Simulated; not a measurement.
**TeW2S3: one candidate of a structure search**

The task: take a trial cell of TeW2S3 to zero force and stress.

Method: DFT PBE, scalar-relativistic, plane waves, PAW.

3 further runs of the same task are left out: 1 that didn't finish, 2 set aside as unsound or not needed.

## Step 1: The system as given

The structure is hexagonal, space group P6/mmm (No. 191). The conventional cell has a = 5.353 Å, b = 5.353 Å, c = 6.209 Å, α = 90.00°, β = 90.00°, γ = 120.00°. Te (site symmetry 6/mmm) is surrounded by 6 W at 3.09 Å. W (site symmetry -6m2) is surrounded by 3 W at 3.09 Å and 3 Te at 3.09 Å and 6 S at 3.47 Å. Around S (site symmetry mmm) lie 4 S at 2.68 Å and 4 W at 3.47 Å.

As a file:

```xyz
6
Lattice="5.3530 0.0000 0.0000 -2.6765 4.6358 0.0000 0.0000 0.0000 6.2092" Properties=species:S:1:pos:R:3 pbc="T T T"
Te    0.0000    0.0000    3.1046
W     0.0000    3.0906    3.1046
W     2.6765    1.5453    3.1046
S     2.6765    0.0000    0.0000
S    -1.3383    2.3179    0.0000
S     1.3383    2.3179    0.0000
```

The cell is invented: random cell by space group and Wyckoff sites (P6/mmm, No. 191). Lengths come from tabulated atomic sizes and are only a guess.

## Step 2: A first look at the guess

Input file input.yaml:

```yaml
crystal:
  lattice:
    - [5.35301433, 0.0, 0.0]
    - [-2.67650717, 4.6358464, 0.0]
    - [0.0, 0.0, 6.20915592]
  atoms:
    - { symbol: Te, position: [0.0, 0.0, 0.5] }
    - { symbol: W, position: [0.33333333, 0.66666667, 0.5] }
    - { symbol: W, position: [0.66666667, 0.33333333, 0.5] }
    - { symbol: S, position: [0.5, 0.0, 0.0] }
    - { symbol: S, position: [0.0, 0.5, 0.0] }
    - { symbol: S, position: [0.5, 0.5, 0.0] }
basis:
  ecutwfc: 420
kpoints:
  mp_grid: { grid: [6, 6, 4] }
hamiltonian:
  xc: pbe
scf:
  occupations: { method: gaussian, width: 0.1 }
  lower_state_search: "off"
output:
  forces: true
  stress: true
  eigenvalues: true
```

Command:

```console
dft run input.yaml --threads 1 --pin off --max-ram 2560MiB --backend cpu --events-out ev --progress --plain --runs-dir out
```

Log, shortened:

```text
[...]
SCF converged after 6 iterations
Free energy (F): -30446.387517 eV
[...]
E sigma→0 (E₀):  -30446.364193 eV
Entropy (-TS):   -0.046649 eV (-7.775 meV/atom)
Fermi energy:    8.251265 eV
[...]
--- Forces (eV/Å), atoms counted from 1 ---
  atom   1  Te    -0.00000000    -0.00000000     0.00000000
  atom   2  W      0.00000000    -0.00000000     0.00000000
  atom   3  W     -0.00000000     0.00000000     0.00000000
  atom   4  S      0.00000000    -0.00000000     0.00000000
  atom   5  S     -0.00000000     0.00000000     0.00000000
  atom   6  S     -0.00000000     0.00000000     0.00000000
[...]
--- Stress (GPa, compression-positive) ---
      -19.072241      -0.000000       0.000000
       -0.000000     -19.072241       0.000000
        0.000000       0.000000     -14.710468
  P = ⅓ Tr σ = -17.6183 GPa (-176.183 kbar)
--- Band table (eV; the first three rows and the last of 21) ---
[...]
```

Wall time 15 s (1 thread of AMD EPYC (Zen 3), shared host); peak memory 0.46 GiB.

The probe gives pressure -17.6 GPa, largest force 0.00 eV/Å, gap on this mesh none (metal). A guess like this is first relaxed loosely on the coarse mesh.

## Step 3: Coarse relaxation

Changes to input.yaml since step 2:

```diff
@@ -25 +25,6 @@
   eigenvalues: true
+relax:
+  adjacent_minimum: "off"
+  f_tol: 0.04
+  max_steps: 70
+  cell: { stress_tol: 0.4 }
```

Command:

```console
dft run input.yaml --threads 1 --pin off --max-ram 2560MiB --backend cpu --events-out ev --progress --plain --runs-dir out
```

Log:

```text
Warning: RAYON_NUM_THREADS=1 ignored (pool sized by the plan → 1); use --threads N
Engine: dft, x86_64-unknown-linux-gnu
Pseudopotentials: kind: paw
Pseudopotential: Te, paw, valence charge 16, recommended cutoff 420 eV (normal), Te.paw
Pseudopotential: W, paw, valence charge 14, recommended cutoff 420 eV (normal), W.paw
Pseudopotential: S, paw, valence charge 6, recommended cutoff 420 eV (normal), S.paw
Functional definition: PBE
  parameter kappa = 0.804
  parameter beta = 0.06672455060314922
  exchange = pbe_x(kappa = kappa, mu = beta*pi^2/3)
  correlation = pbe_c(beta = beta)
Crystal: 6 atoms, lattice volume = 154.085 Å³
Basis set: ecut = 420 eV, 3015 PW (Γ), exchange–correlation on 72×72×90 points (8 copies of the dense FFT grid, shifted against one another)
Bands: 38, of which v1, the nominal top of the filled ones, is band 31 counted from 1 (30 counted from 0)
Symmetry: 24 space group operations
Space group: P6/mmm (ITA 191), of the structure as read, at distance tolerance 5.4e-5 Å
k-points: 21 of 144
Non-local potential: Te, projectors of the file, l = 0: 2, l = 1: 2, l = 2: 2, l = 3: 2
Non-local potential: W, projectors of the file, l = 0: 3, l = 1: 2, l = 2: 2, l = 3: 1
Non-local potential: S, projectors of the file, l = 0: 2, l = 1: 2, l = 2: 2
PAW form: soft (Blöchl's): semilocal exchange-correlation on the pseudo side does not see the compensation charge
PAW one-centre angular grid: Te, 590 points (default); XC on 64 Gauss nodes
PAW one-centre angular grid: W, 590 points (default); XC on 64 Gauss nodes
PAW one-centre angular grid: S, 110 points (default); XC on 64 Gauss nodes
Initial density: superposition of atomic densities (neutral atoms: chi_scale 0, normalization atom), corrected by the library's trained network
Initial wavefunctions: pseudopotential atomic-orbital guess
Functional: x = pbe(κ = 0.804, μ = 0.2195149727645171), c = pbe(β = 0.06672455060314922)
SCF iter   1: F=—  HF=-30446.386919 eV  |F-HF|=—  |Δ(HF+E_count)|=         —  Δρ=9.94e-3  dr2=6.86e-2  ethr=1.77e-3  ⟨swp⟩=6.0  Hψ=3334  notcnv=0
preconditioner: auto → LDOS  [metal: Δε(μ)=0.031 eV  Ē_g=5.521 eV  σ=0.100 eV  W_gap=0.17  n_scr=22 (ndim 8)  ℏωp=17.9 eV  f_vac=0.024  D(μ)=8.87/eV (n_scr^D=84)  β→1.0]
SCF iter   2: F=—  HF=-30446.388158 eV  |F-HF|=—  |Δ(HF+E_count)|=   1.24e-3  Δρ=1.81e-3  dr2=4.36e-3  ethr=1.11e-4  ⟨swp⟩=2.3  Hψ=1376  notcnv=0
SCF iter   3: F=—  HF=-30446.387558 eV  |F-HF|=—  |Δ(HF+E_count)|=   6.00e-4  Δρ=6.78e-4  dr2=7.87e-4  ethr=7.04e-6  ⟨swp⟩=2.1  Hψ=1234  notcnv=0
SCF iter   4: F=—  HF=-30446.387423 eV  |F-HF|=—  |Δ(HF+E_count)|=   1.35e-4  Δρ=1.36e-4  dr2=4.62e-5  ethr=1.27e-6  ⟨swp⟩=2.4  Hψ=1340  notcnv=0
SCF iter   5: F=—  HF=-30446.387517 eV  |F-HF|=—  |Δ(HF+E_count)|=   9.47e-5  Δρ=5.45e-5  dr2=4.56e-6  ethr=7.45e-8  ⟨swp⟩=1.6  Hψ=850  notcnv=0
SCF iter   6: F=-30446.387517 eV  HF=-30446.387517 eV  |F-HF|=1.26e-8  |Δ(HF+E_count)|=   2.47e-8  Δρ=5.37e-6  dr2=4.82e-8  ethr=1.61e-10  ⟨swp⟩=7.1  Hψ=3958  notcnv=0
SCF 1 converged in 6 iterations: F = -30446.387517 eV  dr2 = 4.82e-8
relax step   1: F+E_penalty+E_count = -30446.38751742 eV  Δ(F+E_penalty+E_count) = +0.000e0 eV  max|allowed force component| = 2.313e-18 eV/Å  Δτ_max = 0.0000 Å  P = -17.618 GPa  Ω = 154.085 Å³  (6 SCF iters, dr2 threshold 1.00e-7 eV, accepted)
Crystal: 6 atoms, lattice volume = 133.176 Å³
Basis set: ecut = 420 eV, 2629 PW (Γ), exchange–correlation on 72×72×90 points (8 copies of the dense FFT grid, shifted against one another)
Initial density: handed on by an earlier stage of this run
Initial wavefunctions: those handed on with the density
SCF iter   1: F=—  HF=-30448.673603 eV  |F-HF|=—  |Δ(HF+E_count)|=         —  Δρ=2.23e-2  dr2=3.40e0  ethr=3.10e-3  ⟨swp⟩=7.6  Hψ=3222  notcnv=0
preconditioner: auto → LDOS  [metal: Δε(μ)=0.019 eV  Ē_g=6.109 eV  σ=0.100 eV  W_gap=0.10  n_scr=22 (ndim 8)  ℏωp=19.3 eV  f_vac=0.013  D(μ)=7.38/eV (n_scr^D=70)  β→1.0]
SCF iter   2: F=—  HF=-30448.411463 eV  |F-HF|=—  |Δ(HF+E_count)|=   2.62e-1  Δρ=7.55e-3  dr2=5.50e-2  ethr=3.10e-3  ⟨swp⟩=1.7  Hψ=999  notcnv=0  defer=4
SCF iter   3: F=—  HF=-30448.397954 eV  |F-HF|=—  |Δ(HF+E_count)|=   1.35e-2  Δρ=2.45e-3  dr2=1.14e-2  ethr=8.88e-5  ⟨swp⟩=2.0  Hψ=1197  notcnv=0  defer=9
SCF iter   4: F=—  HF=-30448.396219 eV  |F-HF|=—  |Δ(HF+E_count)|=   1.73e-3  Δρ=3.12e-4  dr2=1.03e-4  ethr=1.84e-5  ⟨swp⟩=1.9  Hψ=1042  notcnv=0  defer=8
SCF iter   5: F=—  HF=-30448.396210 eV  |F-HF|=—  |Δ(HF+E_count)|=   8.95e-6  Δρ=9.29e-5  dr2=1.32e-5  ethr=1.66e-7  ⟨swp⟩=2.5  Hψ=1361  notcnv=0  defer=7
SCF iter   6: F=-30448.396210 eV  HF=-30448.396210 eV  |F-HF|=8.07e-8  |Δ(HF+E_count)|=   7.57e-8  Δρ=1.86e-5  dr2=5.38e-7  ethr=9.68e-10  ⟨swp⟩=7.7  Hψ=4149  notcnv=0
SCF 2 converged in 6 iterations: F = -30448.396210 eV  dr2 = 5.38e-7
relax step   2: F+E_penalty+E_count = -30448.39620983 eV  Δ(F+E_penalty+E_count) = -2.009e0 eV  max|allowed force component| = 2.313e-17 eV/Å  Δτ_max = 0.0000 Å  P = -12.029 GPa  Ω = 133.176 Å³  energy of the carried Pulay correction = +2.229e-3 eV  (6 SCF iters, dr2 threshold 6.00e-7 eV, accepted)
Crystal: 6 atoms, lattice volume = 119.631 Å³
Basis set: ecut = 420 eV, 2353 PW (Γ), exchange–correlation on 72×72×90 points (8 copies of the dense FFT grid, shifted against one another)
iter 1 solved again at ethr=1.67e-3 eV; its pass at ethr=3.10e-3 eV (dr2=1.04e0 eV) is discarded
SCF iter   1: F=—  HF=-30449.338087 eV  |F-HF|=—  |Δ(HF+E_count)|=         —  Δρ=1.34e-2  dr2=1.03e0  ethr=1.67e-3  ⟨swp⟩=1.0  Hψ=3851  notcnv=0
preconditioner: auto → Kerker (q_TF=auto, 2.445 Å⁻¹)  [metal: Δε(μ)=0.058 eV  Ē_g=6.660 eV  σ=0.100 eV  W_gap=0.31  n_scr=22 (ndim 8)  ℏωp=20.4 eV  f_vac=0.010  D(μ)=7.97/eV (n_scr^D=84)]
SCF iter   2: F=—  HF=-30449.277245 eV  |F-HF|=—  |Δ(HF+E_count)|=   6.08e-2  Δρ=7.10e-3  dr2=3.20e-1  ethr=1.66e-3  ⟨swp⟩=1.0  Hψ=798  notcnv=0
SCF iter   3: F=—  HF=-30449.245675 eV  |F-HF|=—  |Δ(HF+E_count)|=   3.16e-2  Δρ=1.34e-3  dr2=8.68e-3  ethr=5.16e-4  ⟨swp⟩=1.1  Hψ=800  notcnv=0
SCF iter   4: F=—  HF=-30449.244539 eV  |F-HF|=—  |Δ(HF+E_count)|=   1.14e-3  Δρ=4.04e-4  dr2=3.81e-4  ethr=1.40e-5  ⟨swp⟩=2.1  Hψ=1104  notcnv=0
SCF iter   5: F=—  HF=-30449.244559 eV  |F-HF|=—  |Δ(HF+E_count)|=   1.97e-5  Δρ=1.27e-4  dr2=4.85e-5  ethr=6.14e-7  ⟨swp⟩=2.0  Hψ=1120  notcnv=0
SCF iter   6: F=—  HF=-30449.244585 eV  |F-HF|=—  |Δ(HF+E_count)|=   2.64e-5  Δρ=5.54e-5  dr2=8.71e-6  ethr=7.82e-8  ⟨swp⟩=2.0  Hψ=1228  notcnv=0
SCF iter   7: F=-30449.244591 eV  HF=-30449.244591 eV  |F-HF|=1.71e-7  |Δ(HF+E_count)|=   5.40e-6  Δρ=1.69e-5  dr2=5.08e-7  ethr=9.68e-10  ⟨swp⟩=7.1  Hψ=3876  notcnv=0
SCF 3 converged in 7 iterations: F = -30449.244591 eV  dr2 = 5.08e-7
relax step   3: F+E_penalty+E_count = -30449.24459097 eV  Δ(F+E_penalty+E_count) = -8.484e-1 eV  max|allowed force component| = 2.082e-17 eV/Å  Δτ_max = 0.0000 Å  P = -5.179 GPa  Ω = 119.631 Å³  energy of the carried Pulay correction = +3.861e-3 eV  (7 SCF iters, dr2 threshold 6.00e-7 eV, accepted)
[... 11 lines left out ...]
relax step   4: F+E_penalty+E_count = -30449.75408878 eV  Δ(F+E_penalty+E_count) = -5.095e-1 eV  max|allowed force component| = 2.082e-17 eV/Å  Δτ_max = 0.0000 Å  P = -2.377 GPa  Ω = 113.172 Å³  energy of the carried Pulay correction = +4.707e-3 eV  (6 SCF iters, dr2 threshold 6.00e-7 eV, accepted)
[... 12 lines left out ...]
relax step   5: F+E_penalty+E_count = -30450.25758751 eV  Δ(F+E_penalty+E_count) = -5.035e-1 eV  max|allowed force component| = 9.252e-18 eV/Å  Δτ_max = 0.0000 Å  P = -0.331 GPa  Ω = 108.094 Å³  energy of the carried Pulay correction = +5.405e-3 eV  (6 SCF iters, dr2 threshold 6.00e-7 eV, accepted)
[... 12 lines left out ...]
relax step   6: F+E_penalty+E_count = -30450.54949212 eV  Δ(F+E_penalty+E_count) = -2.919e-1 eV  max|allowed force component| = 1.561e-17 eV/Å  Δτ_max = 0.0000 Å  P = +1.106 GPa  Ω = 104.518 Å³  energy of the carried Pulay correction = +5.917e-3 eV  (6 SCF iters, dr2 threshold 6.00e-7 eV, accepted)
[... 11 lines left out ...]
relax step   7: F+E_penalty+E_count = -30450.56389195 eV  Δ(F+E_penalty+E_count) = -1.440e-2 eV  max|allowed force component| = 7.324e-18 eV/Å  Δτ_max = 0.0000 Å  P = +0.302 GPa  Ω = 104.887 Å³  energy of the carried Pulay correction = +5.869e-3 eV  (6 SCF iters, dr2 threshold 6.00e-7 eV, accepted)
Basis set: ecut = 420 eV, 2085 PW (Γ), exchange–correlation on 72×72×64 points (8 copies of the dense FFT grid, shifted against one another)
Initial wavefunctions: pseudopotential atomic-orbital guess (no wavefunctions were taken with the density)
iter 1 solved again at ethr=1.27e-7 eV; its pass at ethr=3.10e-3 eV (dr2=7.87e-5 eV) is discarded
SCF iter   1: F=—  HF=-30450.560687 eV  |F-HF|=—  |Δ(HF+E_count)|=         —  Δρ=2.46e-4  dr2=8.27e-6  ethr=1.27e-7  ⟨swp⟩=3.1  Hψ=5414  notcnv=0
preconditioner: auto → Kerker (q_TF=auto, 2.499 Å⁻¹)  [metal: Δε(μ)=0.034 eV  Ē_g=7.336 eV  σ=0.100 eV  W_gap=0.19  n_scr=26 (ndim 8)  ℏωp=21.8 eV  f_vac=0.002  D(μ)=4.89/eV (n_scr^D=46)]
SCF iter   2: F=—  HF=-30450.560667 eV  |F-HF|=—  |Δ(HF+E_count)|=   1.99e-5  Δρ=1.30e-4  dr2=2.31e-6  ethr=1.33e-8  ⟨swp⟩=2.2  Hψ=1029  notcnv=0
SCF iter   3: F=—  HF=-30450.560675 eV  |F-HF|=—  |Δ(HF+E_count)|=   7.67e-6  Δρ=1.32e-5  dr2=4.94e-8  ethr=3.72e-9  ⟨swp⟩=2.2  Hψ=1414  notcnv=0
SCF iter   4: F=—  HF=-30450.560675 eV  |F-HF|=—  |Δ(HF+E_count)|=   2.67e-8  Δρ=2.25e-6  dr2=6.66e-9  ethr=7.97e-11  ⟨swp⟩=2.5  Hψ=1321  notcnv=0
iter 5 did not close the SCF: its close was put off for the readings that it lacked (scf_convergence_deferred on its scf_iter line)
SCF iter   5: F=-30450.560675 eV  HF=-30450.560675 eV  |F-HF|=8.73e-11  |Δ(HF+E_count)|=  2.91e-11  Δρ=5.58e-7  dr2=8.29e-10  ethr=1.07e-11  ⟨swp⟩=2.2  Hψ=1083  notcnv=0
SCF iter   6: F=-30450.560675 eV  HF=-30450.560675 eV  |F-HF|=2.55e-11  |Δ(HF+E_count)|=  2.44e-10  Δρ=2.14e-7  dr2=1.00e-10  ethr=1.34e-12  ⟨swp⟩=2.5  Hψ=2437  notcnv=0
SCF 8 converged in 6 iterations: F = -30450.560675 eV  dr2 = 1.00e-10
relax step   8: F+E_penalty+E_count = -30450.56067488 eV  Δ(F+E_penalty+E_count) = +3.217e-3 eV  max|allowed force component| = 2.621e-17 eV/Å  Δτ_max = 0.0000 Å  P = +0.292 GPa  Ω = 104.887 Å³  stress off target by 3.67e-1 GPa  SCF on the basis re-selected at this cell (its energy is not comparable with the rows above)  (6 SCF iters)
basis re-selected at this cell: Δ(F+E_penalty+E_count) = +3.217e-3 eV, ΔP = -0.009 GPa vs the last step (what re-selecting the basis moved, of the pressure what is left beyond the Pulay correction that the steps carried, after the strain that the cell walked since its last selection, with what the two solves' SCF thresholds leave and, on support functions, any second-order correction that the steps lacked; it is no measure of the basis error at this ecutwfc). The dense FFT grid was sized anew with the basis: this SCF ran on 36×36×32 points, the steps before it on 36×36×45, so part of this shift can come from that change (see relax.cell in the input reference). This SCF's stress stands 3.67e-1 GPa from its target on what of the cell is left free (relax.cell.stress_tol is 4.00e-1 GPa) and its largest allowed force component is 2.62e-17 eV/Å (relax.f_tol is 4.00e-2 eV/Å): within both
SCF converged after 6 iterations
Free energy (F): -30450.560675 eV
Harris-Foulkes:  -30450.560675 eV  (|F-HF|=2.55e-11)
Internal energy: -30450.536207 eV  (E = F + TS)
E sigma→0 (E₀):  -30450.548441 eV
Entropy (-TS):   -0.024468 eV (-4.078 meV/atom)
Fermi energy:    14.789639 eV
--- Per-component energies (eV) ---
  E_band       = -437.629526
  E_kinetic    = 1399.097357
  E_local      = -3127.456197  (includes V_loc(G=0)·N_el)
  E_nonlocal   = -216.770716
  E_hartree    = 1498.038616
  E_xc         = -947.498203
  E_vxc        = -841.981408  (∫ρ·V_xc dr)
  E_paw        = -23589.100703  (= ΣΔE_a)
  E_vpaw       = -646.595712  (= ΣTr[D̂ρ^β])
  E_aug_tail   = -0.000335  (compensation charges beyond the density's cutoff)
  E_ewald      = -5466.846026
  E_smearing   = -0.024468  (= −TS)
  E_closure    = 0.000000  (closes the sum)
  Σ components = -30450.560675   (vs F -30450.560675, Δ=0.00e0)
--- Forces (eV/Å), atoms counted from 1 ---
  atom   1  Te     0.00000000    -0.00000000     0.00000000
  atom   2  W     -0.00000000    -0.00000000     0.00000000
  atom   3  W      0.00000000     0.00000000     0.00000000
  atom   4  S      0.00000000     0.00000000     0.00000000
  atom   5  S     -0.00000000     0.00000000     0.00000000
  atom   6  S      0.00000000    -0.00000000     0.00000000
  max |Σ_I F_I| component: 9.25e-18 eV/Å
--- Stress (GPa, compression-positive) ---
        0.366847       0.000000       0.000000
        0.000000       0.366847      -0.000000
        0.000000      -0.000000       0.143070
  P = ⅓ Tr σ = 0.2923 GPa (2.923 kbar)
--- Band table (eV; the first three rows and the last of 21) ---
  k-point 0: bands = ["-59.8040", "-59.7683", "-24.1590", "-24.1405", "-24.1405", "-24.0834", "-23.8256", "-23.8256", "-22.6924", "-22.6924", "-22.6110", "-22.6110", "-22.5895", "-2.2682", "2.4592", "2.4592", "2.7199", "5.2112", "7.9293", "7.9293", "8.0018", "9.5234", "9.5234", "11.2307", "11.2307", "12.5395", "13.5725", "13.5725", "14.0732", "14.0732", "14.1786", "15.2448", "16.3111", "16.9691", "17.4751", "17.4751", "18.1162", "18.1162"]
  k-point 1: bands = ["-59.8040", "-59.7683", "-24.1619", "-24.1402", "-24.1402", "-24.0850", "-23.8255", "-23.8255", "-22.6923", "-22.6923", "-22.6110", "-22.6110", "-22.5894", "-2.0441", "2.3628", "2.3628", "2.4078", "5.5296", "7.7454", "8.1648", "8.1648", "9.9774", "9.9774", "10.3785", "10.3785", "12.7309", "13.0637", "13.7366", "13.7366", "14.3120", "14.9832", "14.9832", "16.3430", "16.4788", "16.4788", "16.6771", "17.4252", "17.4252"]
  k-point 2: bands = ["-59.8040", "-59.7683", "-24.1648", "-24.1399", "-24.1399", "-24.0866", "-23.8254", "-23.8254", "-22.6923", "-22.6923", "-22.6111", "-22.6111", "-22.5892", "-1.7817", "2.0382", "2.2718", "2.2718", "5.9115", "7.6328", "8.5822", "8.5822", "9.5561", "9.5561", "10.4966", "10.4966", "12.0234", "12.8372", "13.0727", "14.2188", "14.2188", "15.0303", "15.0303", "15.4608", "15.4608", "16.3756", "17.9416", "17.9416", "18.9013"]
  k-point 20: bands = ["-59.7862", "-59.7862", "-24.1712", "-24.1260", "-24.1260", "-23.9809", "-23.9809", "-23.7870", "-22.7039", "-22.7039", "-22.6107", "-22.6107", "-22.5826", "-0.3596", "-0.3596", "1.8427", "2.8081", "7.0843", "7.0843", "9.0413", "9.0413", "9.4378", "10.3927", "11.1996", "11.1996", "12.6368", "12.6368", "13.0779", "13.4914", "13.7145", "13.7145", "14.0995", "15.1585", "15.1585", "15.2707", "16.8646", "17.5195", "17.5195"]
--- Relaxed structure (7 steps of the walk, 7 accepted, 1 SCFs on fresh bases) ---
  F+E_penalty+E_count = -30450.56067488 eV   max|allowed force component| = 2.621e-17 eV/Å   (the final SCF, on the basis selected at the relaxed cell)
  cell:  # Å, volume = 104.8867 Å³
    - [5.088226488004862, 2.7439576711974497e-9, 0.0]
    - [-2.5441132463787675, 4.406533397449108, 0.0]
    - [0.0, 0.0, 4.677964684631233]
  atoms:
    - { symbol: Te, position: [6.781943368047351e-35, 7.017813208342203e-35, 0.49999999999999994] }
    - { symbol: W, position: [0.33333333333333315, 0.6666666666666664, 0.49999999999999994] }
    - { symbol: W, position: [0.6666666666666665, 0.33333333333333326, 0.49999999999999994] }
    - { symbol: S, position: [0.49999999999999994, 0.0, 0.0] }
    - { symbol: S, position: [-5.551115123125783e-17, 0.4999999999999999, 0.0] }
    - { symbol: S, position: [0.4999999999999999, 0.49999999999999983, 0.0] }
```

Wall time 1.9 min (1 thread of AMD EPYC (Zen 3), shared host); peak memory 0.48 GiB.

Relaxation path:

| step | energy from step 1 (eV/cell) | largest force component (eV/Å) | pressure (GPa) | volume (Å³) |
| --- | --- | --- | --- | --- |
| 1 | 0.0000 | 0.0000 | -17.62 | 154.08 |
| 2 | -2.0087 | 0.0000 | -12.03 | 133.18 |
| 3 | -2.8571 | 0.0000 | -5.18 | 119.63 |
| 4 | -3.3666 | 0.0000 | -2.38 | 113.17 |
| 5 | -3.8701 | 0.0000 | -0.33 | 108.09 |
| 6 | -4.1620 | 0.0000 | 1.11 | 104.52 |
| 7 | -4.1764 | 0.0000 | 0.30 | 104.89 |
| 8 | -4.1732 | 0.0000 | 0.29 | 104.89 |

Step 1 is the start. Step 8 repeats the geometry before it on a plane-wave basis chosen anew for that cell, so its energy need not be comparable with the rows above.

|  | before | after | change |
| --- | --- | --- | --- |
| a (Å) | 5.353 | 5.088 | -4.9 % |
| b (Å) | 5.353 | 5.088 | -4.9 % |
| c (Å) | 6.209 | 4.678 | -24.7 % |
| volume (Å³/atom) | 25.68 | 17.48 | -31.9 % |
| shortest distance (Å) | 2.677 | 2.544 | -4.9 % |
| space group (0.01 Å) | P6/mmm | P6/mmm | same |

Forces and stress were held to the start's 24 operations: a distortion of lower symmetry was not tested.

[end of part 1 of 4]
